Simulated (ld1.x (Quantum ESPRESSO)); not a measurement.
# Mn: an input that ld1.x accepts and what odd changes do to it

A potential is built and tested first. Its input is then changed in one place at a time, on purpose and often against sense, to learn how the program reacts.

Program: ld1.x (Quantum ESPRESSO) 7.5. Reference atom: PW91, fully relativistic, spherical and spin-unpolarised. All values are calculated.

9 further runs of the same task are left out: 7 that didn't finish, 2 set aside as unsound or not needed.

## (1) Starting point

The settings as typed:

```
element                 : manganese (Mn, Z = 25)
type                    : norm-conserving Troullier–Martins (Kleinman–Bylander form)
frozen core             : [Ar]
valence charge          : 7
reference configuration : 3d5 4s1.5 4p0 (charge +0.5)
partial waves           : 4s (bound): rc 2.35 bohr; 4p (bound, empty): rc 3.35 bohr; 3d (bound): rc 1.70 bohr
local potential         : all-electron potential smoothed inside 2.35 bohr (lloc = -2)
core correction         : a·sin(br)/r model core inside 1.30 bohr
```

The nodes and maxima of the atom's own shells, from an earlier all-electron run, set the scale for the radii.

All-electron outer shells of the reference configuration (PW91, scalar-relativistic, ld1.x):

| shell | level (eV) | outermost node (bohr) | outermost maximum (bohr) |
| --- | --- | --- | --- |
| 3s | -89.81 | 0.34 | 0.74 |
| 3p | -58.58 | 0.31 | 0.75 |
| 3d | -10.74 | – | 0.76 |
| 4s | -8.44 | 1.05 | 2.44 |
| 4p | -4.19 | 1.15 | 3.14 |

## (2) The unchanged input

The input, Mn.in:

```
 &input
   title='Mn', zed=25., rel=2, dft='PW91', iswitch=3,
   config='[Ar] 3d5 4s1.5 4p0', rel_dist='average',
   nld=5, rlderiv=3.65, eminld=-3.0, emaxld=5.0, deld=0.02
 /
 &inputp
   pseudotype=2, tm=.true., lloc=-2, rcloc=2.35,
   nlcc=.true., rcore=1.30,
   file_pseudopw='Mn.UPF', file_wfcaegen='ae.wfc', file_wfcncgen='nc.wfc', file_beta='beta', file_chi='chi'
 /
3
4S  1  0   1.50   0.00  2.35  2.35  0.0
4P  2  1   0.00   0.00  3.35  3.35  0.0
3D  3  2   5.00   0.00  1.70  1.70  0.0
 &test
   configts(1)='3d5 4s1.5 4p0'
 /
```

Command:

```sh
$ ld1.x < Mn.in > Mn.out
```

What the program wrote to Mn.out (without the banner and most projector matrices):

```text
     Program LD1 v.7.5
     --------------------------- All-electron run ----------------------------

     Mn
     dirac relativistic calculation

     atomic number is 25.00
     dft =PW91   lsd =0 sic =0 latt =0  beta=0.20 tr2=1.0E-14
     Exchange-correlation= PW91
                           (   1   4   2   2   0   0   0)
     mesh =1187 r(mesh) = 100.09544 a.u. xmin = -7.00 dx = 0.01250
     1 Ry =  13.60569312 eV, c = 137.03599908

     n l j   nl                  e(Ry)          e(Ha)          e(eV)
     Spin orbit split results
     1 0 0.5 1S 1( 2.00)      -472.8734      -236.4367     -6433.7706
     2 0 0.5 2S 1( 2.00)       -54.9624       -27.4812      -747.8021
     2 1 0.5 2P 1( 2.00)       -47.1278       -23.5639      -641.2063
     2 1 1.5 2P 1( 4.00)       -46.3605       -23.1802      -630.7667
     3 0 0.5 3S 1( 2.00)        -6.5998        -3.2999       -89.7947
     3 1 0.5 3P 1( 2.00)        -4.3672        -2.1836       -59.4192
     3 1 1.5 3P 1( 4.00)        -4.2737        -2.1368       -58.1463
     3 2 1.5 3D 1( 2.00)        -0.7950        -0.3975       -10.8160
     3 2 2.5 3D 1( 3.00)        -0.7862        -0.3931       -10.6967
     4 0 0.5 4S 1( 1.50)        -0.6203        -0.3101        -8.4393
     4 1 0.5 4P 1( 0.00)        -0.3108        -0.1554        -4.2286
     4 1 1.5 4P 1( 0.00)        -0.3067        -0.1533        -4.1724
     Averaged results
     1 0     1S 1( 2.00)      -472.8734      -236.4367     -6433.7706
     2 0     2S 1( 2.00)       -54.9624       -27.4812      -747.8021
     2 1     2P 1( 6.00)       -46.6163       -23.3081      -634.2466
     3 0     3S 1( 2.00)        -6.5998        -3.2999       -89.7947
     3 1     3P 1( 6.00)        -4.3049        -2.1524       -58.5706
     3 2     3D 1( 5.00)        -0.7897        -0.3948       -10.7444
     4 0     4S 1( 1.50)        -0.6203        -0.3101        -8.4393
     4 1     4P 1( 0.00)        -0.3080        -0.1540        -4.1911

     final scf error:  3.1E-15 reached in  35 iterations

     Etot =   -2317.025699 Ry,   -1158.512850 Ha,  -31524.740619 eV

     Ekin =    2346.680187 Ry,    1173.340093 Ha,   31928.210478 eV
     Encl =   -5528.001589 Ry,   -2764.000794 Ha,  -75212.293197 eV
     Eh   =     968.689089 Ry,     484.344545 Ha,   13179.686482 eV
     Exc  =    -104.393387 Ry,     -52.196693 Ha,   -1420.344382 eV

     normalization and overlap integrals

     s(1S/1S) =  1.000000  <r> =   0.0609  <r2> =    0.0050  r(max) =   0.0400
     s(2S/2S) =  1.000000  <r> =   0.2793  <r2> =    0.0922  r(max) =   0.2331
     s(2P/2P) =  1.000000  <r> =   0.2451  <r2> =    0.0740  r(max) =   0.1861
     s(2P/2P) =  1.000000  <r> =   0.2480  <r2> =    0.0756  r(max) =   0.1885
     s(3S/3S) =  1.000000  <r> =   0.8516  <r2> =    0.8376  r(max) =   0.7361
     s(3P/3P) =  1.000000  <r> =   0.8982  <r2> =    0.9523  r(max) =   0.7454
     s(3P/3P) =  1.000000  <r> =   0.9073  <r2> =    0.9717  r(max) =   0.7547
     s(3D/3D) =  1.000000  <r> =   1.2011  <r2> =    1.9280  r(max) =   0.7642
     s(3D/3D) =  1.000000  <r> =   1.2072  <r2> =    1.9487  r(max) =   0.7642
     s(4S/4S) =  1.000000  <r> =   2.9314  <r2> =    9.9040  r(max) =   2.4440
     s(4P/4P) =  1.000000  <r> =   3.8854  <r2> =   17.6200  r(max) =   3.0991
     s(4P/4P) =  1.000000  <r> =   3.9208  <r2> =   17.9327  r(max) =   3.1381

     ------------------------ End of All-electron run ------------------------

     --------------------- Generating NC pseudopotential ---------------------

      Generating local potential from pseudized AE potential:
      Matching radius rcloc =   2.3500
      Enforcing V''(0)=0 (lloc=-2)

      Local pseudo, rcloc= 2.354 Estimated cut-off energy=     5.67 Ry

      Computing core charge for nlcc:

       r > 1.31 : true rho core
       r < 1.31 : rho core = a sin(br)/r    a=   5.39  b=   2.02

      Integrated core pseudo-charge :   4.67

     Fully relativistic calculation: |psi|^2

     Wfc 4S LC norm =  0.99996764 SC norm =  0.00003140 missing  0.00000096

     Wfc 4P LC norm =  0.99998162 SC norm =  0.00001826 missing  0.00000012

     Wfc 4P LC norm =  0.99998192 SC norm =  0.00001581 missing  0.00000227

     Wfc 3D LC norm =  0.99983353 SC norm =  0.00016647 missing  0.00000001

     Wfc 3D LC norm =  0.99983471 SC norm =  0.00016518 missing  0.00000011

      Wfc   4S  rcut= 2.354  Using Troullier-Martins method

      Wfc   4P  rcut= 3.341  Using Troullier-Martins method

      Wfc   4P  rcut= 3.341  Using Troullier-Martins method

      Wfc   3D  rcut= 1.701  Using Troullier-Martins method

      Wfc   3D  rcut= 1.701  Using Troullier-Martins method

     ------------------- End of pseudopotential generation -------------------

     [... the all-electron block is printed once more ...]


     Computing logarithmic derivative in   3.66891
     Computing logarithmic derivative in   3.66891
     Computing the partial wave expansion
     R is outside the sphere for l=    0 j= 0.50
     R is outside the sphere for l=    1 j= 0.50
     R is outside the sphere for l=    1 j= 1.50
     R is outside the sphere for l=    2 j= 1.50
     R is outside the sphere for l=    2 j= 2.50

     ---------------------- Testing the pseudopotential ----------------------

     Mn
     dirac relativistic calculation

     atomic number is 25.00   valence charge is  7.00
     dft =PW91   lsd =0 sic =0 latt =0  beta=0.20 tr2=1.0E-14
     mesh =1187 r(mesh) = 100.09544 xmin = -7.00 dx = 0.01250

     n l  j  nl             e AE (Ry)       e PS (Ry)    De AE-PS (Ry)
     3 2 1.5 3D   1( 2.00)       -0.79496       -0.79496       -0.00000
     3 2 2.5 3D   1( 3.00)       -0.78619       -0.78620        0.00001
     1 0 0.5 4S   1( 1.50)       -0.62027       -0.62028        0.00000
     2 1 0.5 4P   1( 0.00)       -0.31080       -0.31080       -0.00000
     2 1 1.5 4P   1( 0.00)       -0.30667       -0.30667        0.00000

     eps = 3.9E-15  iter = 10

     Etot =   -2317.025699 Ry,   -1158.512850 Ha,  -31524.740619 eV
     Etotps =   -34.552492 Ry,     -17.276246 Ha,    -470.110606 eV

     Ekin =      47.642887 Ry,      23.821444 Ha,     648.214503 eV
     Encl =     -54.700429 Ry,     -27.350214 Ha,    -744.237244 eV
     Ehrt =      25.109320 Ry,      12.554660 Ha,     341.629705 eV
     Ecxc =     -13.790864 Ry,      -6.895432 Ha,    -187.634262 eV
     (Ecc =      -5.489535 Ry,      -2.744768 Ha,     -74.688932 eV)
     Epseu=     -38.813407 Ry,     -19.406704 Ha,    -528.083308 eV

     ---------------------- End of pseudopotential test ----------------------
```

Wall time 3.5 s (1 thread, shared host). (Generation and the later configuration tests together.)

## (3) Configuration tests

The input, Mn.test.in:

```
 &input
   title='Mn', zed=25., rel=2, dft='PW91', iswitch=2,
   config='[Ar] 3d5 4s1.5 4p0', rel_dist='average'
 /
 &test
   file_pseudo='Mn.UPF', nconf=8,
   configts(1)='3d5 4s1.5 4p0',
   configts(2)='3d5 4s2 4p0',
   configts(3)='3d5 4s1 4p0',
   configts(4)='3d5 4s0 4p0',
   configts(5)='3d4 4s2 4p0',
   configts(6)='3d6 4s0 4p0',
   configts(7)='3d4 4s2 4p1',
   configts(8)='3d5 4s0 4p2'
 /
```

Command:

```sh
$ ld1.x < Mn.test.in > Mn.test.out
```

Mn.test.out, the pseudopotential blocks:

```text
     ---------------------- Testing the pseudopotential ----------------------

     Mn
     dirac relativistic calculation

     atomic number is 25.00   valence charge is  7.00
     dft =PW91   lsd =0 sic =0 latt =0  beta=0.20 tr2=1.0E-14
     mesh =1187 r(mesh) = 100.09544 xmin = -7.00 dx = 0.01250

     n l  j  nl             e AE (Ry)       e PS (Ry)    De AE-PS (Ry)
     3 2 1.5 3D   1( 2.00)       -0.79496       -0.79496       -0.00000
     3 2 2.5 3D   1( 3.00)       -0.78619       -0.78620        0.00001
     1 0 0.5 4S   1( 1.50)       -0.62027       -0.62028        0.00000
     2 1 0.5 4P   1( 0.00)       -0.31080       -0.31080       -0.00000
     2 1 1.5 4P   1( 0.00)       -0.30667       -0.30667        0.00000

     eps = 9.4E-15  iter =  9

     Etot =   -2317.025699 Ry,   -1158.512850 Ha,  -31524.740619 eV
     Etotps =   -34.552493 Ry,     -17.276246 Ha,    -470.110614 eV

     Ekin =      47.642887 Ry,      23.821443 Ha,     648.214495 eV
     Encl =     -54.700429 Ry,     -27.350214 Ha,    -744.237247 eV
     Ehrt =      25.109320 Ry,      12.554660 Ha,     341.629707 eV
     Ecxc =     -13.790864 Ry,      -6.895432 Ha,    -187.634262 eV
     (Ecc =      -5.489535 Ry,      -2.744768 Ha,     -74.688932 eV)
     Epseu=     -38.813407 Ry,     -19.406704 Ha,    -528.083307 eV

     ---------------------- End of pseudopotential test ----------------------

     ---------------------- Testing the pseudopotential ----------------------

     Mn
     [...]
     n l  j  nl             e AE (Ry)       e PS (Ry)    De AE-PS (Ry)
     3 2 1.5 3D   1( 2.00)       -0.50821       -0.51008        0.00188
     3 2 2.5 3D   1( 3.00)       -0.49951       -0.50139        0.00188
     1 0 0.5 4S   1( 2.00)       -0.37917       -0.37899       -0.00018
     2 1 0.5 4P   1( 0.00)       -0.10610       -0.10601       -0.00009
     2 1 1.5 4P   1( 0.00)       -0.10321       -0.10313       -0.00008

     eps = 3.8E-15  iter =  9

     Etot =   -2317.274800 Ry,   -1158.637400 Ha,  -31528.129808 eV
     Etotps =   -34.801536 Ry,     -17.400768 Ha,    -473.499015 eV
     dEtot_ae =      -0.249101 Ry
     dEtot_ps =      -0.249043 Ry,   Delta E=      -0.000058 Ry

     [...]
     ---------------------- End of pseudopotential test ----------------------

     ---------------------- Testing the pseudopotential ----------------------

     Mn
     [...]
     n l  j  nl             e AE (Ry)       e PS (Ry)    De AE-PS (Ry)
     3 2 1.5 3D   1( 2.00)       -1.10757       -1.10568       -0.00189
     3 2 2.5 3D   1( 3.00)       -1.09871       -1.09684       -0.00187
     1 0 0.5 4S   1( 1.00)       -0.87714       -0.87765        0.00051
     2 1 0.5 4P   1( 0.00)       -0.53599       -0.53650        0.00050
     2 1 1.5 4P   1( 0.00)       -0.53071       -0.53120        0.00050

     eps = 2.7E-15  iter =  9

     Etot =   -2316.651910 Ry,   -1158.325955 Ha,  -31519.654961 eV
     Etotps =   -34.178596 Ry,     -17.089298 Ha,    -465.023491 eV
     dEtot_ae =       0.373789 Ry
     dEtot_ps =       0.373897 Ry,   Delta E=      -0.000108 Ry

     [...]
     ---------------------- End of pseudopotential test ----------------------

     ---------------------- Testing the pseudopotential ----------------------

     Mn
     [...]
     n l  j  nl             e AE (Ry)       e PS (Ry)    De AE-PS (Ry)
     3 2 1.5 3D   1( 2.00)       -1.79940       -1.79636       -0.00304
     3 2 2.5 3D   1( 3.00)       -1.79030       -1.78729       -0.00301
     1 0 0.5 4S   1( 0.00)       -1.43512       -1.43862        0.00350
     2 1 0.5 4P   1( 0.00)       -1.03670       -1.04086        0.00415
     2 1 1.5 4P   1( 0.00)       -1.02902       -1.03315        0.00412

     eps = 1.3E-15  iter =  9

     Etot =   -2315.502295 Ry,   -1157.751147 Ha,  -31504.013647 eV
     Etotps =   -33.027222 Ry,     -16.513611 Ha,    -449.358252 eV
     dEtot_ae =       1.523404 Ry
     dEtot_ps =       1.525270 Ry,   Delta E=      -0.001866 Ry

     [...]
     ---------------------- End of pseudopotential test ----------------------

     ---------------------- Testing the pseudopotential ----------------------

     Mn
     [...]
     n l  j  nl             e AE (Ry)       e PS (Ry)    De AE-PS (Ry)
     3 2 1.5 3D   1( 1.60)       -1.49928       -1.53618        0.03690  !
     3 2 2.5 3D   1( 2.40)       -1.48933       -1.52610        0.03677  !
     1 0 0.5 4S   1( 2.00)       -1.00178       -0.99868       -0.00309
     2 1 0.5 4P   1( 0.00)       -0.62176       -0.61745       -0.00432
     2 1 1.5 4P   1( 0.00)       -0.61515       -0.61057       -0.00457

     eps = 3.9E-15  iter = 19

     Etot =   -2316.299364 Ry,   -1158.149682 Ha,  -31514.858325 eV
     Etotps =   -33.807443 Ry,     -16.903721 Ha,    -459.973690 eV
     dEtot_ae =       0.726335 Ry
     dEtot_ps =       0.745050 Ry,   Delta E=      -0.018715 Ry

     [...]
     ---------------------- End of pseudopotential test ----------------------

     ---------------------- Testing the pseudopotential ----------------------

     Mn
     [...]
     n l  j  nl             e AE (Ry)       e PS (Ry)    De AE-PS (Ry)
     3 2 1.5 3D   1( 2.40)       -0.79664       -0.77490       -0.02173  !
     3 2 2.5 3D   1( 3.60)       -0.78876       -0.76721       -0.02155  !
     1 0 0.5 4S   1( 0.00)       -0.76537       -0.77344        0.00807  !
     2 1 0.5 4P   1( 0.00)       -0.45998       -0.46684        0.00686  !
     2 1 1.5 4P   1( 0.00)       -0.45576       -0.46272        0.00695  !

     eps = 6.6E-15  iter = 11

     Etot =   -2316.772466 Ry,   -1158.386233 Ha,  -31521.295211 eV
     Etotps =   -34.281085 Ry,     -17.140542 Ha,    -466.417918 eV
     dEtot_ae =       0.253233 Ry
     dEtot_ps =       0.271408 Ry,   Delta E=      -0.018175 Ry

     [...]
     ---------------------- End of pseudopotential test ----------------------

     ---------------------- Testing the pseudopotential ----------------------

     Mn
     [...]
     n l  j  nl             e AE (Ry)       e PS (Ry)    De AE-PS (Ry)
     3 2 1.5 3D   1( 1.60)       -0.96680       -1.00980        0.04300  !
     3 2 2.5 3D   1( 2.40)       -0.95692       -0.99976        0.04285  !
     1 0 0.5 4S   1( 2.00)       -0.53226       -0.53043       -0.00184
     2 1 0.5 4P   1( 0.33)       -0.19841       -0.19574       -0.00268
     2 1 1.5 4P   1( 0.67)       -0.19372       -0.19086       -0.00286

     eps = 2.9E-15  iter = 19

     Etot =   -2316.698697 Ry,   -1158.349348 Ha,  -31520.291526 eV
     Etotps =   -34.202887 Ry,     -17.101443 Ha,    -465.353984 eV
     dEtot_ae =       0.327002 Ry
     dEtot_ps =       0.349606 Ry,   Delta E=      -0.022604 Ry

     [...]
     ---------------------- End of pseudopotential test ----------------------

     ---------------------- Testing the pseudopotential ----------------------

     Mn
     [...]
     n l  j  nl             e AE (Ry)       e PS (Ry)    De AE-PS (Ry)
     3 2 1.5 3D   1( 2.00)       -0.72281       -0.72406        0.00125
     3 2 2.5 3D   1( 3.00)       -0.71393       -0.71518        0.00125
     1 0 0.5 4S   1( 0.00)       -0.51010       -0.51009       -0.00001
     2 1 0.5 4P   1( 0.67)       -0.20532       -0.20528       -0.00005
     2 1 1.5 4P   1( 1.33)       -0.20139       -0.20132       -0.00007

     eps = 8.0E-15  iter = 13

     Etot =   -2316.688924 Ry,   -1158.344462 Ha,  -31520.158561 eV
     Etotps =   -34.215668 Ry,     -17.107834 Ha,    -465.527876 eV
     dEtot_ae =       0.336775 Ry
     dEtot_ps =       0.336825 Ry,   Delta E=      -0.000050 Ry

     [...]
     ---------------------- End of pseudopotential test ----------------------
```

Energies count from the reference configuration 3d5 4s1.5 4p0; the error is all-electron less pseudo. The frozen-core shift comes from a second all-electron run, not shown, with the core orbitals held at their reference shape; it is that run's ΔE less the relaxed one.

```tsv
valence configuration	charge	ΔE all-electron (eV)	error AE − PS (meV)	frozen-core shift (meV)
3d5 4s2 4p0	0	-3.389	-0.8	+0.3
3d5 4s1 4p0	+1	5.086	-1.5	+0.4
3d5 4s0 4p0	+2	20.727	-25	+6.1
3d4 4s2 4p0	+1	9.882	-255	+205
3d6 4s0 4p0	+1	3.445	-247	+110
3d4 4s2 4p1	0	4.449	-308	+204
3d5 4s0 4p2	0	4.582	-0.7	+1.2
```

## (4) Scattering by logarithmic derivatives

Taken from the files of the generation run. The phase is arctan(r·u′/u) with u = r·R, unwrapped, with energies in Ry. A pole is an energy at which the radial function vanishes at the test radius. The pseudo phase is shifted by a multiple of π to meet the all-electron one at the reference energy. Levels narrower than the energy grid can be missing from the poles. The last column is the largest difference on the grid between −1 and +1 Ry.

| channel | radius (bohr) | reference (Ry) | poles AE | poles PS | window around the reference with phases within 0.05 rad (Ry) | largest difference near zero (rad) |
| --- | --- | --- | --- | --- | --- | --- |
| s | 3.67 | -0.62 | -0.17, 3.48 | -0.18, 2.49, 4.89 | below 0.8 | 0.056 |
| p1/2 | 3.67 | -0.31 | 0.43, 4.15 | 0.41, 3.17 | below 1.2 | 0.017 |
| p3/2 | 3.67 | -0.31 | 0.45, 4.19 | 0.43, 3.17 | below 1.2 | 0.017 |
| d3/2 | 3.67 | -0.79 | -0.77, 1.58 | -0.77, 1.78 | below 0.1 | 0.166 |
| d5/2 | 3.67 | -0.79 | -0.76, 1.58 | -0.76, 1.78 | below 0.1 | 0.164 |

Phases (rad) along the scan:

| E (Ry) | d3/2 AE | d3/2 PS | d5/2 AE | d5/2 PS |
| --- | --- | --- | --- | --- |
| -3.00 | 1.409 | 1.409 | 1.409 | 1.409 |
| -2.52 | 1.394 | 1.394 | 1.394 | 1.394 |
| -2.04 | 1.372 | 1.372 | 1.372 | 1.372 |
| -1.56 | 1.339 | 1.339 | 1.339 | 1.339 |
| -1.08 | 1.267 | 1.268 | 1.268 | 1.269 |
| -0.60 | -1.841 | -1.839 | -1.836 | -1.834 |
| -0.12 | -2.073 | -2.059 | -2.070 | -2.056 |
| 0.36 | -3.087 | -2.921 | -3.073 | -2.910 |
| 0.84 | -4.398 | -4.324 | -4.395 | -4.320 |
| 1.32 | -4.647 | -4.606 | -4.645 | -4.605 |
| 1.80 | -4.758 | -4.716 | -4.757 | -4.716 |
| 2.28 | -4.860 | -4.795 | -4.858 | -4.794 |
| 2.76 | -5.051 | -4.885 | -5.047 | -4.883 |
| 3.24 | -6.220 | -5.068 | -6.187 | -5.065 |
| 3.72 | -7.524 | -6.029 | -7.519 | -6.005 |
| 4.20 | -7.716 | -7.440 | -7.715 | -7.435 |
| 4.68 | -7.793 | -7.674 | -7.792 | -7.673 |

[end of part 1 of 2]
